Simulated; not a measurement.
# AcO (PtS type): a single-point run

Wanted: a converged single-point run for AcO (PtS type), and a check of what comes out. The structure is shown as the input types it.

Program: an electronic-structure code. Level of theory: DFT PBEsol, scalar-relativistic, plane waves, PAW. These are calculated values, not measurements.

**1. The system as given**

It takes space group P4_2/mmc (No. 131, tetragonal). The conventional cell has a = 3.968 Å, b = 3.968 Å, c = 6.101 Å, α = 90.00°, β = 90.00°, γ = 90.00°. Ac (site symmetry mmm) has 4 O at 2.50 Å as nearest neighbours. O (site symmetry -4m2) is surrounded by 4 Ac at 2.50 Å.

Structure file:

```xyz
4
Lattice="3.9678 0.0000 0.0000 0.0000 3.9678 0.0000 0.0000 0.0000 6.1008" Properties=species:S:1:pos:R:3 pbc="T T T"
Ac    0.0000    1.9839    0.0000
Ac    1.9839    0.0000    3.0504
O     0.0000    0.0000    1.5252
O     0.0000    0.0000    4.5756
```

**2. Input and run**

Input file input.yaml:

```yaml
crystal:
  lattice:
    - [3.9678094997, 0.0, 0.0]
    - [0.0, 3.9678094997, 0.0]
    - [0.0, 0.0, 6.1007949924]
  atoms:
    - { symbol: Ac, position: [0.0, 0.5, 0.0] }
    - { symbol: Ac, position: [0.5, 0.0, 0.5] }
    - { symbol: O, position: [0.0, 0.0, 0.25] }
    - { symbol: O, position: [0.0, 0.0, 0.75] }
basis:
  ecutwfc: 600
  ecutrho_ratio: 5
kpoints:
  mp_grid: { grid: [1, 1, 1] }
hamiltonian:
  xc: pbesol
scf:
  occupations: { method: gaussian, width: 0.05 }
  max_iter: 75
output:
  forces: true
  stress: true
```

Started as:

```
$ dft run input.yaml --threads 4 --pin off --max-ram 4096MiB --backend cpu --events-out ev --progress --plain --runs-dir out
```

**Question.** How will this run end, and is anything wrong with its input?

This run ends as converged. Convergence says nothing about whether the input makes sense.

The suspect setting: kpoints.mp_grid.grid is [1, 1, 1]. One k-point can't sample the Brillouin zone of so small a cell.

Run again and compare: set kpoints.mp_grid.grid to [8, 8, 6].

Timing: the run behind this (4 atoms in its input) needed 0.55 s of wall time on 4 threads of Arm Neoverse V1, with a peak memory of 0.43 GiB. The host was shared with other jobs. The program was a development build.
